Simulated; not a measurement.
# CoTe3Mo: one candidate of a structure search, part 3 of 3

Where does this trial cell of CoTe3Mo go when cell and atoms are let free?

DFT PBE, scalar-relativistic, plane waves, PAW. The steps go on from the part before.

## 5. Variant: hubbard.sites [{species: Co, l: d, u_eff: 4.0}], hubbard.double_counting fll, occupations.width 0.025

input.yaml reads:

```yaml
crystal:
  lattice:
    - [5.2921594276, 0.0, 0.0]
    - [0.0, 5.2921594276, 0.0]
    - [0.0, 0.0, 5.2921594276]
  atoms:
    - { symbol: Co, position: [0.0, 0.0, 0.0], spin: 2.54 }
    - { symbol: Te, position: [0.5, 0.5, 0.0] }
    - { symbol: Te, position: [0.0, 0.5, 0.5] }
    - { symbol: Te, position: [0.5, 0.0, 0.5] }
    - { symbol: Mo, position: [0.5, 0.5, 0.5], spin: -0.44 }
basis:
  ecutwfc: 420
kpoints:
  mp_grid: { grid: [8, 8, 8] }
hamiltonian:
  xc: pbe
  hubbard: { sites: [{ species: Co, l: d, u_eff: 4.0 }], double_counting: fll }
scf:
  occupations: { method: gaussian, width: 0.025 }
output:
  forces: true
  eigenvalues: true
  stress: true
magnetization:
  spin_polarized: true
```

Started as:

```bash
dft run input.yaml --threads 1 --pin off --max-ram 2560MiB --backend cpu --events-out ev --progress --plain --runs-dir out
```

The program printed:

```text
Warning: RAYON_NUM_THREADS=1 ignored (pool sized by the plan → 1); use --threads N
Co: projections on atomic orbitals take those of the free atom [Ne] 3s2 3p6 3d7 4s2, of charge +0.00 (hamiltonian.pseudopotentials.projection_atoms); the dataset's partial waves leave at most 1.4e-6 of an orbital's norm unspanned inside its sphere
Te: projections on atomic orbitals take those of the free atom [Kr] 4d10 5s2 5p4, of charge +0.00 (hamiltonian.pseudopotentials.projection_atoms); the dataset's partial waves leave at most 7.8e-6 of an orbital's norm unspanned inside its sphere
Mo: projections on atomic orbitals take those of the free atom [Ar 3d10] 4s2 4p6 4d5 5s1, of charge +0.00 (hamiltonian.pseudopotentials.projection_atoms); the dataset's partial waves leave at most 6.0e-6 of an orbital's norm unspanned inside its sphere
Engine: dft, aarch64-unknown-linux-gnu
Pseudopotentials: kind: paw
Pseudopotential: Co, paw, valence charge 17, recommended cutoff 420 eV (normal), Co.paw
Pseudopotential: Te, paw, valence charge 16, recommended cutoff 420 eV (normal), Te.paw
Pseudopotential: Mo, paw, valence charge 14, recommended cutoff 420 eV (normal), Mo.paw
Functional definition: PBE
  parameter kappa = 0.804
  parameter beta = 0.06672455060314922
  exchange = pbe_x(kappa = kappa, mu = beta*pi^2/3)
  correlation = pbe_c(beta = beta)
Crystal: 5 atoms, lattice volume = 148.217 Å³
Basis set: ecut = 420 eV, 2945 PW (Γ), exchange–correlation on 72×72×72 points (8 copies of the dense FFT grid, shifted against one another)
Bands: 50, of which v1, the nominal top of the filled ones, is band 40 counted from 1 (39 counted from 0)
Symmetry: 48 space group operations
Space group: Pm-3m (ITA 221), of the structure as read, at distance tolerance 5.3e-5 Å
Magnetic group: BNS 221.92 (UNI 1594), of the structure as read, at distance tolerance 5.3e-5 Å
k-points: 35 of 512
Non-local potential: Co, projectors of the file, l = 0: 3, l = 1: 2, l = 2: 3, l = 3: 1
Non-local potential: Te, projectors of the file, l = 0: 2, l = 1: 2, l = 2: 2, l = 3: 2
Non-local potential: Mo, projectors of the file, l = 0: 3, l = 1: 2, l = 2: 2, l = 3: 1
PAW form: soft (Blöchl's): semilocal exchange-correlation on the pseudo side does not see the compensation charge
PAW one-centre angular grid: Co, 590 points (default); XC on 64 Gauss nodes
PAW one-centre angular grid: Te, 590 points (default); XC on 64 Gauss nodes
PAW one-centre angular grid: Mo, 590 points (default); XC on 64 Gauss nodes
Initial density: superposition of atomic densities (chi_scale 0.1, normalization cell)
Starting moments: Σ|m| = 2.98 μB on 2 of 5 sites
Initial wavefunctions: pseudopotential atomic-orbital guess
Functional: x = pbe(κ = 0.804, μ = 0.2195149727645171), c = pbe(β = 0.06672455060314922)
SCF iter   1: F=—  HF=-31018.097269 eV  |F-HF|=—  |Δ(HF+E_count)|=         —  Δρ=1.89e-1 (↑3.17e-2 ↓1.89e-1)  dr2=7.22e1  dr2_m=9.34e0  M=0.362 μB ∫|m|=0.562 μB  β_m=0.30  ethr=3.10e-3  ⟨swp⟩=7.6  Hψ=13656  notcnv=0
preconditioner: auto → Kerker (q_TF=auto, 2.457 Å⁻¹)  [metal: Δε(μ)=0.012 eV  Ē_g=7.532 eV  σ=0.025 eV  W_gap=0.27  n_scr=32 (ndim 8)  ℏωp=17.5 eV  f_vac=0.010  D(μ)=7.18/eV (n_scr^D=80)]
spin=Collinear: Kerker preconditioning applied to the charge; magnetization (m = ρ↑ − ρ↓) channel mixes plain (no charge-response kernel on spin).
SCF iter   2: F=—  HF=-31022.031008 eV  |F-HF|=—  |Δ(HF+E_count)|=    3.93e0  Δρ=2.33e-1 (↑5.94e-2 ↓2.33e-1)  dr2=1.24e2  dr2_m=1.12e1  M=4.084 μB ∫|m|=5.307 μB  β_m=1.00  ethr=3.10e-3  ⟨swp⟩=3.5  Hψ=8104  notcnv=0  defer=268
SCF iter   3: F=—  HF=-31013.943070 eV  |F-HF|=—  |Δ(HF+E_count)|=    8.09e0  Δρ=1.14e-1 (↑7.24e-2 ↓1.14e-1)  dr2=5.81e1  dr2_m=6.08e-1  M=4.563 μB ∫|m|=5.669 μB  β_m=1.00  ethr=3.10e-3  ⟨swp⟩=3.4  Hψ=7760  notcnv=0  defer=247
SCF iter   4: F=—  HF=-31012.615391 eV  |F-HF|=—  |Δ(HF+E_count)|=    1.33e0  Δρ=7.43e-2 (↑7.43e-2 ↓5.08e-2)  dr2=2.85e1  dr2_m=2.12e-1  M=4.057 μB ∫|m|=5.301 μB  β_m=0.30  ethr=3.10e-3  ⟨swp⟩=2.4  Hψ=4821  notcnv=0  defer=246
SCF iter   5: F=—  HF=-31013.012421 eV  |F-HF|=—  |Δ(HF+E_count)|=   3.97e-1  Δρ=6.86e-2 (↑6.86e-2 ↓5.69e-2)  dr2=2.80e1  dr2_m=6.07e-2  M=4.048 μB ∫|m|=5.355 μB  β_m=0.30  ethr=3.10e-3  ⟨swp⟩=1.6  Hψ=3984  notcnv=0  defer=240
SCF iter   6: F=—  HF=-31017.145268 eV  |F-HF|=—  |Δ(HF+E_count)|=    4.13e0  Δρ=2.76e-1 (↑4.82e-2 ↓2.76e-1)  dr2=8.92e1  dr2_m=3.51e1  M=0.454 μB ∫|m|=0.773 μB  β_m=0.30  ethr=3.10e-3  ⟨swp⟩=3.2  Hψ=6003  notcnv=0  defer=245
SCF iter   7: F=—  HF=-31016.762676 eV  |F-HF|=—  |Δ(HF+E_count)|=   3.83e-1  Δρ=2.02e-1 (↑1.68e-2 ↓2.02e-1)  dr2=6.34e1  dr2_m=1.54e1  M=0.535 μB ∫|m|=0.732 μB  β_m=0.30  ethr=3.10e-3  ⟨swp⟩=2.5  Hψ=5354  notcnv=0  defer=274
SCF iter   8: F=—  HF=-31015.890286 eV  |F-HF|=—  |Δ(HF+E_count)|=   8.72e-1  Δρ=1.56e-1 (↑1.82e-2 ↓1.56e-1)  dr2=4.56e1  dr2_m=6.72e0  M=0.468 μB ∫|m|=0.726 μB  β_m=0.30  ethr=3.10e-3  ⟨swp⟩=2.5  Hψ=4794  notcnv=0  defer=287
SCF iter   9: F=—  HF=-31019.314653 eV  |F-HF|=—  |Δ(HF+E_count)|=    3.42e0  Δρ=2.25e-1 (↑2.81e-2 ↓2.25e-1)  dr2=1.14e2  dr2_m=1.45e1  M=4.149 μB ∫|m|=5.322 μB  β_m=1.00  ethr=3.10e-3  ⟨swp⟩=3.3  Hψ=7687  notcnv=0  defer=282
SCF iter  10: F=—  HF=-31012.620586 eV  |F-HF|=—  |Δ(HF+E_count)|=    6.69e0  Δρ=1.63e-1 (↑6.62e-2 ↓1.63e-1)  dr2=1.66e1  dr2_m=1.77e1  M=1.419 μB ∫|m|=1.785 μB  β_m=0.30  ethr=3.10e-3  ⟨swp⟩=3.2  Hψ=7722  notcnv=0  defer=249
SCF iter  11: F=—  HF=-31015.278306 eV  |F-HF|=—  |Δ(HF+E_count)|=    2.66e0  Δρ=1.45e-1 (↑5.29e-2 ↓1.45e-1)  dr2=6.92e1  dr2_m=2.95e0  M=4.463 μB ∫|m|=5.522 μB  β_m=1.00  ethr=3.10e-3  ⟨swp⟩=2.9  Hψ=6020  notcnv=0  defer=278
SCF iter  12: F=—  HF=-31013.399486 eV  |F-HF|=—  |Δ(HF+E_count)|=    1.88e0  Δρ=8.45e-2 (↑8.08e-2 ↓8.45e-2)  dr2=4.76e1  dr2_m=1.68e-2  M=4.316 μB ∫|m|=5.681 μB  β_m=1.00  ethr=3.10e-3  ⟨swp⟩=2.3  Hψ=5085  notcnv=0  defer=242
SCF iter  13: F=—  HF=-31012.853382 eV  |F-HF|=—  |Δ(HF+E_count)|=   5.46e-1  Δρ=7.06e-2 (↑7.06e-2 ↓1.51e-2)  dr2=1.18e1  dr2_m=1.21e0  M=3.329 μB ∫|m|=4.893 μB  β_m=0.30  ethr=3.10e-3  ⟨swp⟩=2.6  Hψ=5984  notcnv=0  defer=236
SCF iter  14: F=—  HF=-31013.797669 eV  |F-HF|=—  |Δ(HF+E_count)|=   9.44e-1  Δρ=1.89e-1 (↑5.45e-2 ↓1.89e-1)  dr2=3.16e1  dr2_m=2.01e1  M=1.164 μB ∫|m|=1.845 μB  β_m=0.30  ethr=3.10e-3  ⟨swp⟩=2.6  Hψ=4807  notcnv=0  defer=249
SCF iter  15: F=—  HF=-31014.570449 eV  |F-HF|=—  |Δ(HF+E_count)|=   7.73e-1  Δρ=1.06e-1 (↑2.62e-2 ↓1.06e-1)  dr2=1.14e1  dr2_m=5.86e0  M=1.491 μB ∫|m|=2.219 μB  β_m=0.30  ethr=3.10e-3  ⟨swp⟩=2.3  Hψ=4949  notcnv=0  defer=261
SCF iter  16: F=—  HF=-31015.940641 eV  |F-HF|=—  |Δ(HF+E_count)|=    1.37e0  Δρ=1.39e-1 (↑9.83e-3 ↓1.39e-1)  dr2=3.19e1  dr2_m=6.92e0  M=0.856 μB ∫|m|=1.378 μB  β_m=0.30  ethr=3.10e-3  ⟨swp⟩=1.2  Hψ=3696  notcnv=0  defer=257
Mixer restart at iter 16: flushing history
spin-set hold released at iteration 16 (site moments' squared step at or under half its running peak, from the soft ceiling on): the magnetisation degrees of freedom join the quasi-Newton model from the next iteration; the mixer history was flushed
SCF iter  17: F=—  HF=-31018.057302 eV  |F-HF|=—  |Δ(HF+E_count)|=    2.12e0  Δρ=2.00e-1 (↑4.36e-2 ↓2.00e-1)  dr2=8.59e1  dr2_m=8.98e0  M=4.141 μB ∫|m|=5.495 μB  β_m=0.20  ethr=3.10e-3  ⟨swp⟩=3.0  Hψ=7604  notcnv=0  defer=248  recentre
SCF iter  18: F=—  HF=-31015.100275 eV  |F-HF|=—  |Δ(HF+E_count)|=    2.96e0  Δρ=3.15e-2 (↑9.87e-3 ↓3.15e-2)  dr2=1.01e0  dr2_m=4.62e-1  M=1.931 μB ∫|m|=2.658 μB  β_m=0.26  ethr=3.10e-3  ⟨swp⟩=2.9  Hψ=7565  notcnv=0  defer=256
SCF iter  19: F=—  HF=-31015.415041 eV  |F-HF|=—  |Δ(HF+E_count)|=   3.15e-1  Δρ=2.81e-2 (↑7.70e-3 ↓2.81e-2)  dr2=7.97e-1  dr2_m=3.46e-1  M=1.944 μB ∫|m|=2.657 μB  β_m=0.19  ethr=1.28e-3  ⟨swp⟩=1.5  Hψ=3992  notcnv=0  defer=255
SCF iter  20: F=—  HF=-31015.899738 eV  |F-HF|=—  |Δ(HF+E_count)|=   4.85e-1  Δρ=2.04e-2 (↑8.65e-3 ↓2.04e-2)  dr2=3.74e-1  dr2_m=2.16e-1  M=1.945 μB ∫|m|=2.639 μB  β_m=0.27  ethr=1.01e-3  ⟨swp⟩=1.9  Hψ=3485  notcnv=0  defer=255
SCF iter  21: F=—  HF=-31016.401370 eV  |F-HF|=—  |Δ(HF+E_count)|=   5.02e-1  Δρ=1.32e-2 (↑2.90e-3 ↓1.32e-2)  dr2=2.33e-1  dr2_m=7.36e-2  M=1.886 μB ∫|m|=2.532 μB  β_m=0.58  ethr=4.74e-4  ⟨swp⟩=2.4  Hψ=4809  notcnv=0  defer=282
SCF iter  22: F=—  HF=-31016.239465 eV  |F-HF|=—  |Δ(HF+E_count)|=   1.62e-1  Δρ=8.16e-3 (↑1.74e-3 ↓8.16e-3)  dr2=1.55e-2  dr2_m=2.30e-2  M=1.856 μB ∫|m|=2.417 μB  β_m=0.76  ethr=2.95e-4  ⟨swp⟩=3.1  Hψ=7125  notcnv=0  defer=334
SCF iter  23: F=—  HF=-31016.399362 eV  |F-HF|=—  |Δ(HF+E_count)|=   1.60e-1  Δρ=5.24e-3 (↑1.20e-3 ↓5.24e-3)  dr2=1.21e-2  dr2_m=1.12e-2  M=1.874 μB ∫|m|=2.426 μB  β_m=0.88  ethr=1.96e-5  ⟨swp⟩=2.4  Hψ=6758  notcnv=0  defer=339
SCF iter  24: F=—  HF=-31016.439137 eV  |F-HF|=—  |Δ(HF+E_count)|=   3.98e-2  Δρ=3.76e-3 (↑4.10e-4 ↓3.76e-3)  dr2=6.35e-3  dr2_m=5.17e-3  M=1.905 μB ∫|m|=2.399 μB  β_m=0.94  ethr=1.53e-5  ⟨swp⟩=1.8  Hψ=3545  notcnv=0  defer=339
SCF iter  25: F=—  HF=-31016.471967 eV  |F-HF|=—  |Δ(HF+E_count)|=   3.28e-2  Δρ=2.28e-3 (↑1.51e-4 ↓2.28e-3)  dr2=7.58e-3  dr2_m=1.88e-3  M=1.937 μB ∫|m|=2.392 μB  β_m=0.97  ethr=8.04e-6  ⟨swp⟩=2.2  Hψ=5307  notcnv=0  defer=339
SCF iter  26: F=—  HF=-31016.472935 eV  |F-HF|=—  |Δ(HF+E_count)|=   9.69e-4  Δρ=9.52e-4 (↑8.88e-5 ↓9.52e-4)  dr2=1.40e-3  dr2_m=3.08e-4  M=1.965 μB ∫|m|=2.365 μB  β_m=0.99  ethr=8.04e-6  ⟨swp⟩=2.0  Hψ=3740  notcnv=0  defer=336
SCF iter  27: F=—  HF=-31016.473198 eV  |F-HF|=—  |Δ(HF+E_count)|=   2.63e-4  Δρ=1.09e-4 (↑6.16e-5 ↓1.09e-4)  dr2=8.46e-5  dr2_m=2.17e-6  M=1.985 μB ∫|m|=2.348 μB  β_m=0.99  ethr=1.77e-6  ⟨swp⟩=2.0  Hψ=4073  notcnv=0  defer=335
SCF iter  28: F=—  HF=-31016.473200 eV  |F-HF|=—  |Δ(HF+E_count)|=   1.64e-6  Δρ=5.24e-5 (↑3.49e-5 ↓5.24e-5)  dr2=1.16e-5  dr2_m=3.98e-7  M=1.986 μB ∫|m|=2.347 μB  β_m=1.00  ethr=1.07e-7  ⟨swp⟩=2.2  Hψ=4612  notcnv=0  defer=335
SCF iter  29: F=—  HF=-31016.473206 eV  |F-HF|=—  |Δ(HF+E_count)|=   5.57e-6  Δρ=6.76e-5 (↑6.38e-5 ↓6.76e-5)  dr2=1.88e-5  dr2_m=3.42e-8  M=1.985 μB ∫|m|=2.348 μB  β_m=0.77  ethr=1.47e-8  ⟨swp⟩=2.0  Hψ=5927  notcnv=0  defer=335
SCF iter  30: F=—  HF=-31016.473203 eV  |F-HF|=—  |Δ(HF+E_count)|=   2.24e-6  Δρ=2.24e-5 (↑2.24e-5 ↓2.16e-5)  dr2=2.35e-6  dr2_m=2.60e-8  M=1.985 μB ∫|m|=2.349 μB  β_m=0.88  ethr=1.47e-8  ⟨swp⟩=2.0  Hψ=3579  notcnv=0  defer=335
SCF iter  31: F=—  HF=-31016.473203 eV  |F-HF|=—  |Δ(HF+E_count)|=   6.42e-8  Δρ=7.28e-6 (↑7.28e-6 ↓4.89e-6)  dr2=2.57e-7  dr2_m=1.14e-8  M=1.984 μB ∫|m|=2.349 μB  β_m=0.88  ethr=2.98e-9  ⟨swp⟩=2.0  Hψ=3705  notcnv=0  defer=335
SCF iter  32: F=—  HF=-31016.473203 eV  |F-HF|=—  |Δ(HF+E_count)|=   1.85e-8  Δρ=5.82e-6 (↑1.60e-6 ↓5.82e-6)  dr2=1.27e-7  dr2_m=1.11e-8  M=1.984 μB ∫|m|=2.349 μB  β_m=0.89  ethr=3.26e-10  ⟨swp⟩=2.0  Hψ=5831  notcnv=0  defer=335
iter 33 met the thresholds in force, and the SCF goes on: an eigenvalue changes by 1.15 meV, over its tolerance of 0.50 meV (output.eigenvalues, Limitations)
SCF iter  33: F=-31016.473203 eV  HF=-31016.473203 eV  |F-HF|=2.79e-8  |Δ(HF+E_count)|=   9.12e-9  Δρ=3.77e-6 (↑2.71e-6 ↓3.77e-6)  dr2=2.68e-8  dr2_m=5.32e-9  M=1.984 μB ∫|m|=2.350 μB  β_m=0.86  ethr=1.27e-10  ⟨swp⟩=11.6  Hψ=14585  notcnv=0
SCF iter  34: F=-31016.473203 eV  HF=-31016.473203 eV  |F-HF|=4.15e-10  |Δ(HF+E_count)|=   5.14e-9  Δρ=1.06e-6 (↑7.56e-7 ↓1.06e-6)  dr2=8.83e-10  dr2_m=1.03e-9  M=1.984 μB ∫|m|=2.350 μB  ethr=3.39e-11  ⟨swp⟩=1.8  Hψ=9979  notcnv=0
SCF 1 converged in 34 iterations: F = -31016.473203 eV  dr2 = 8.83e-10
Symmetry: 8 space group operations
k-points: 90 of 512
Initial density: read from a saved state, or passed on in memory by an earlier SCF of this step, an earlier step, the calling program or the single point that the run made first
Starting moments: Σ|m| = 2.98 μB on 2 of 5 sites; this step starts from the density that it was given
Initial wavefunctions: those read from a saved state, or passed on in memory by an earlier step or the calling program
iter 1 solved again at ethr=1.12e-12 eV; its pass at ethr=1.27e-6 eV (dr2=8.81e-10 eV) is discarded
SCF iter   1: F=—  HF=-31016.473203 eV  |F-HF|=—  |Δ(HF+E_count)|=         —  Δρ=1.06e-6 (↑7.57e-7 ↓1.06e-6)  dr2=8.81e-10  dr2_m=1.03e-9  M=1.984 μB ∫|m|=2.350 μB  ethr=1.12e-12  ⟨swp⟩=1.0  Hψ=38816  notcnv=0
preconditioner: auto → Kerker (q_TF=auto, 2.457 Å⁻¹)  [metal: Δε(μ)=0.011 eV  Ē_g=7.256 eV  σ=0.025 eV  W_gap=0.25  n_scr=32 (ndim 8)  ℏωp=17.5 eV  f_vac=0.015  D(μ)=5.05/eV (n_scr^D=32)]
spin=Collinear: Kerker preconditioning applied to the charge; magnetization (m = ρ↑ − ρ↓) channel mixes plain (no charge-response kernel on spin).
SCF iter   2: F=-31016.473203 eV  HF=-31016.473203 eV  |F-HF|=4.90e-8  |Δ(HF+E_count)|=   5.97e-9  Δρ=2.19e-6 (↑2.19e-6 ↓1.49e-6)  dr2=5.26e-8  dr2_m=2.83e-10  M=1.984 μB ∫|m|=2.350 μB  ethr=1.11e-12  ⟨swp⟩=1.0  Hψ=30943  notcnv=0
SCF 2 converged in 2 iterations: F = -31016.473203 eV  dr2 = 5.26e-8
SCF converged after 34 iterations
an eigenvalue changed by more than its tolerance at an iteration that met the thresholds in force, so the SCF went on 1 time: the last check found none over its tolerance
Magnetization: 1.9838 μB (40.4919 up, 38.5081 down)
Absolute magnetization: 2.3496 μB (∫|ρ↑−ρ↓|, with the PAW one-centre terms)
Spin contamination: 0.1101 ħ² per cell (⟨S²⟩ above its minimum at these occupations)
Per-site moments (μB) at R_I (Å): [(2.111785029255838, 1.5436252500802146), (0.003459214966522904, 1.0915078819425), (0.003459214966523316, 1.0915078819425), (0.0034592149665234294, 1.0915078819425), (-0.13944418236660328, 1.0915078819425)]
Free energy (F): -31016.473203 eV
Harris-Foulkes:  -31016.473203 eV  (|F-HF|=4.15e-10)
Internal energy: -31016.471626 eV  (E = F + TS)
E sigma→0 (E₀):  -31016.472415 eV
Entropy (-TS):   -0.001577 eV (-0.315 meV/atom)
Fermi energy:    9.073548 eV
--- Per-component energies (eV) ---
  E_band       = -1394.546303
  E_kinetic    = 1429.357457
  E_local      = -9373.747719  (includes V_loc(G=0)·N_el)
  E_nonlocal   = -307.151967
  E_hartree    = 4703.339525
  E_xc         = -706.609954
  E_vxc        = -734.738171  (∫ρ·V_xc dr)
  E_hubbard    = 0.286767  (on-site DFT+U / exact-exchange correction)
  E_vhub       = -15.180838  (the Hubbard potential's part of the band-sum identity)
  E_paw        = -18719.914246  (= ΣΔE_a)
  E_vpaw       = -1799.762724  (= ΣTr[D̂ρ^β])
  E_aug_tail   = -0.000346  (compensation charges beyond the density's cutoff)
  E_ewald      = -8042.031142
  E_smearing   = -0.001577  (= −TS)
  E_closure    = -0.000000  (closes the sum)
  Σ components = -31016.473203   (vs F -31016.473203, Δ=0.00e0)
--- Forces (eV/Å), atoms counted from 1 ---
  atom   1  Co    -0.00000000    -0.00000000    -0.00000000
  atom   2  Te     0.00000000     0.00000000    -0.00000000
  atom   3  Te     0.00000000     0.00000000    -0.00000000
  atom   4  Te     0.00000000    -0.00000000     0.00000000
  atom   5  Mo     0.00000000     0.00000000     0.00000000
  max |Σ_I F_I| component: 5.89e-29 eV/Å
--- Stress (GPa, compression-positive) ---
        0.580430       0.000000       0.000000
        0.000000       0.580430       0.000000
        0.000000      -0.000000       0.580430
  P = ⅓ Tr σ = 0.5804 GPa (5.804 kbar)
--- Band table (eV; the first three rows and the last of 70) ---
  k-point 0 ↑: bands = ["-85.2294", "-52.2474", "-48.6059", "-48.6059", "-48.6059", "-27.9977", "-27.9975", "-27.9975", "-27.9916", "-27.9916", "-27.9890", "-27.9890", "-27.9890", "-27.9847", "-27.9713", "-27.9713", "-27.9713", "-27.9560", "-27.9560", "-27.9560", "-26.3953", "-26.3953", "-26.3953", "-3.4544", "-1.7869", "-1.7869", "4.9867", "4.9867", "4.9867", "5.5940", "5.5940", "6.6068", "6.6068", "6.6068", "7.7024", "7.7024", "7.7024", "7.9957", "7.9957", "7.9957", "8.3961", "8.8867", "8.8867", "8.8867", "9.3445", "9.3445", "13.2992", "13.9688", "13.9688", "15.3630"]
  k-point 1 ↑: bands = ["-85.2293", "-52.2474", "-48.6059", "-48.6059", "-48.6059", "-28.0076", "-27.9976", "-27.9975", "-27.9916", "-27.9913", "-27.9890", "-27.9890", "-27.9889", "-27.9849", "-27.9713", "-27.9709", "-27.9709", "-27.9567", "-27.9567", "-27.9560", "-26.3948", "-26.3948", "-26.3837", "-3.3982", "-1.8109", "-1.7821", "4.8405", "5.0219", "5.0219", "5.5746", "5.6011", "6.5668", "6.5668", "6.6112", "7.2941", "7.2941", "7.6993", "7.8838", "7.9346", "8.3505", "8.3505", "8.8064", "9.0307", "9.0307", "9.3490", "10.0040", "13.6500", "13.9286", "14.2497", "14.8989"]
  k-point 2 ↑: bands = ["-85.2292", "-52.2473", "-48.6059", "-48.6059", "-48.6059", "-28.0315", "-27.9976", "-27.9974", "-27.9916", "-27.9907", "-27.9889", "-27.9889", "-27.9889", "-27.9856", "-27.9714", "-27.9697", "-27.9697", "-27.9588", "-27.9588", "-27.9560", "-26.3936", "-26.3936", "-26.3564", "-3.2476", "-1.8838", "-1.7703", "4.5505", "5.1268", "5.1268", "5.5261", "5.6177", "6.3784", "6.3784", "6.6220", "6.9234", "6.9449", "6.9449", "7.6917", "7.8032", "8.6033", "8.6033", "9.3571", "9.4213", "9.4213", "9.4393", "10.4730", "13.4907", "14.3265", "14.3265", "14.4857"]
  k-point 34 ↓: bands = ["-82.9746", "-52.3502", "-46.3898", "-46.3898", "-46.3898", "-28.0723", "-28.0723", "-28.0723", "-27.9909", "-27.9899", "-27.9899", "-27.9899", "-27.9874", "-27.9874", "-27.9635", "-27.9635", "-27.9635", "-27.9599", "-27.9599", "-27.9599", "-26.4218", "-26.4218", "-26.4218", "-1.9079", "-1.9079", "-1.9079", "2.8513", "4.3765", "4.3765", "4.3765", "4.6954", "4.6954", "7.8064", "7.8064", "7.8064", "8.7045", "9.4528", "9.4528", "9.4528", "9.7305", "9.7305", "9.7305", "12.8102", "12.8102", "14.6105", "14.6105", "14.6105", "15.0053", "15.0053", "16.3294"]
Occupation matrices written to <dir>
```

Wall time 2.4 min (1 thread of Arm Neoverse V1, shared host); peak memory 1.2 GiB.

```
    run     ending                                               energy change  pressure (GPa)  gap (eV)  abs. moment (μB)  force (eV/Å)  cycles     time
 step 4  converged                                                           0             0.0      0.00              2.80          0.00       -  2.8 min
variant  converged  +97.1 meV/atom (σ→0) (U changed: no physical gain or loss)             0.6      0.00              2.35          0.00      34  2.4 min
```

Changing the Hubbard U and smearing moves the energy by +97.1 meV/atom (σ→0 values), and the pressure goes from 0.0 to 0.6 GPa and the absolute moment goes from 2.80 to 2.35 μB. The U term adds an energy of its own, so the shift says nothing about which run is better.

## 6. What came out

What follows sums up all 3 parts. Changes of volume or cell count from the first structure of part 1.

| quantity | value |
| --- | --- |
| symmetry at the end (tolerance 0.05 Å) | space group Pm-3m (No. 221) |
| conventional cell | a = 5.292 Å, b = 5.292 Å, c = 5.292 Å, α = 90.00°, β = 90.00°, γ = 90.00° |
| volume | 29.64 Å³/atom |
| energy over the elements | +1.02 eV/atom |
| gap on the mesh | none (metal) |
| total moment | 2.05 μB/cell |

**Reading.** The space group Pm-3m (No. 221) is kept, and the volume per atom grows by 25.0 % from the first guess. With a positive formation energy it can't be a ground state. No finished test with a distortion of lower symmetry is shown, so the end may be a saddle point. Spin-orbit coupling is left out for Te. Other magnetic orders were not searched.
